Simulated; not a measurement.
**H4Se2Si: single point in a Gaussian basis from a Python script**

Wanted for H4Se2Si: a single point in a Gaussian basis. SMILES: [SeH][SiH2][SeH].

Program: the Python package of the program. Level of theory: MP2/def2-TZVP. These are calculated values, not measurements.

## (1) The system

Bond lengths: Se1–Si2 2.254 Å, Si2–Se3 2.263 Å, Se1–H4 1.538 Å, Si2–H5 1.478 Å, Si2–H6 1.478 Å, Se3–H7 1.542 Å. Angles: Se1–Si2–Se3 107.6°, Se1–Si2–H5 111.0°, Se1–Si2–H6 109.8°, Se3–Si2–H5 108.6°, Se3–Si2–H6 110.4°, H5–Si2–H6 109.4°, Si2–Se1–H4 88.6°, Si2–Se3–H7 91.5°.

No structure file is read: the coordinates are typed or built in the script.

## (2) The script

h4se2si.py reads:

```python
# -*- coding: utf-8 -*-
'''Single point of H4Se2Si.'''

import logging
import sys

import dft

logging.basicConfig(stream=sys.stdout, format='%(levelname)s:%(name)s:%(message)s')
logger = logging.getLogger('calc')
logger.setLevel(logging.INFO)

BASIS_SET = 'def2-TZVP'
METHOD = 'mp2'

GEOMETRY = '''
Se   -1.85500   -0.36860    0.40180
Si    0.13160    0.65990    0.12450
Se    1.60010   -0.88200   -0.64070
H    -1.85060   -0.69740   -1.10100
H     0.02940    1.74920   -0.86930
H     0.59130    1.21510    1.41480
H     1.41440   -1.74430    0.62420
'''

molecule = dft.Crystal.molecule()
for line in GEOMETRY.strip().splitlines():
    symbol, *xyz = line.split()
    molecule = molecule.atom(symbol, [float(v) for v in xyz])

job = (
    molecule.calculation()
    .basis(gaussian=BASIS_SET)
    .correlation(METHOD)
)
data = job.session().plan(threads=1).execute().report

logger.info(f'E = {data["free_energy_ev"]:.6f} eV = {data["free_energy_ev"] / 27.211386246:.7f} Ha')
print('converged:', data['converged'], ' doubts:', data['published_state_doubts'] or 'none')

print('correlation energy', round(data['free_energy_ev'] - data['reference_energy_ev'], 5), 'eV')
cluster = data['correlation'].get('coupled_cluster')
if cluster:
    print('cycles', cluster['cycles'], ' T1 diagnostic', round(cluster['t1_diagnostic'], 4), ' largest double', round(cluster['largest_double'], 4))

state = data['mean_field']['state']
logger.info(f'mean field: {state["energy"]["hartree"]:.7f} Ha, <S^2> = {abs(state["spin_squared"]):.4f}, stability: {state.get("stability", {}).get("kind")}')
```

## (3) Running it

Started as:

```console
> python h4se2si.py
```

Log:

```text
INFO:calc:E = -138551.344375 eV = -5091.6679923 Ha
converged: True  doubts: none
correlation energy -18.0079 eV
INFO:calc:mean field: -5091.0062142 Ha, <S^2> = 0.0000, stability: minimum
```

Run time: 5 s. Hardware: 1 thread of Arm Neoverse V2, shared host; peak memory 0.38 GiB.

## (4) Size and end state of the run

From the engine's report, whether the script printed it or not:

```tsv
item	value
SCF cycles in all	14
orbitals (without the frozen core)	134
total energy (eV)	-138551.34437
```

## (5) Again, from the shell

Run from a file, the same calculation prints its log.

input.yaml reads:

```yaml
crystal:
  periodic: [false, false, false]
  atoms:
    - { symbol: Se, position_ang: [-1.855, -0.3686, 0.4018] }
    - { symbol: Si, position_ang: [0.1316, 0.6599, 0.1245] }
    - { symbol: Se, position_ang: [1.6001, -0.882, -0.6407] }
    - { symbol: H, position_ang: [-1.8506, -0.6974, -1.101] }
    - { symbol: H, position_ang: [0.0294, 1.7492, -0.8693] }
    - { symbol: H, position_ang: [0.5913, 1.2151, 1.4148] }
    - { symbol: H, position_ang: [1.4144, -1.7443, 0.6242] }
basis:
  gaussian: { orbitals: def2-TZVP }
correlation:
  method: mp2
```

Started as:

```console
> dft run input.yaml --threads 1 --pin off --max-ram 4096MiB --backend cpu --events-out ev --progress --plain --runs-dir out
```

Log:

```text
Warning: RAYON_NUM_THREADS=1 ignored (pool sized by the plan → 1); use --threads N
Engine: dft, aarch64-unknown-linux-gnu
Functional definition: HF
  exchange = exact_x
  correlation = 0
1076 factors; integrals over basis functions are off by at most 1.3e-3 eV
mean field evaluation 1: about -138531.8856 eV, gradient 1.5e1 eV
mean field evaluation 2: about -138532.0671 eV, gradient 1.6e1 eV
mean field evaluation 4: about -138533.3061 eV, gradient 2.6e0 eV
mean field evaluation 8: about -138533.3363 eV, gradient 1.6e-1 eV
mean field -138533.33647666 eV, -5091.0062142492 hartree, gradient 2.4e-6 eV, S^2 0.000000; 0 other end points of the search recorded, 0 dependent functions left out
23 core orbitals not correlated: weight in the atoms' cores, before any rotation towards them, 1.000 or more for the frozen orbitals, at most 0.000 for the correlated occupied ones
reference -138533.33647666 eV, -5091.0062142492 hartree; 20, 20 occupied and 114, 114 virtual orbitals, 1076 factors
second order -18.00789787 eV of doubles, -0.00000000 eV of singles
Total energy: -138551.34437453 eV, -5091.6679922898 hartree
```

Run time: 4.6 s. Hardware: 1 thread of Arm Neoverse V2, shared host; peak memory 0.32 GiB.

Script and command line differ by 0.000 meV in the energy.

## (6) Summary of results

| quantity | value |
| --- | --- |
| total energy | -138551.3444 eV |

In words: The run converged in 14 cycles with 134 orbitals. What to keep in mind:
- The geometry is a force-field or estimated start, not a minimum of this method, and the basis set is short of its limit.
- Inner cores stay frozen; a filled d shell under the valence of the heavier atoms is correlated with it.
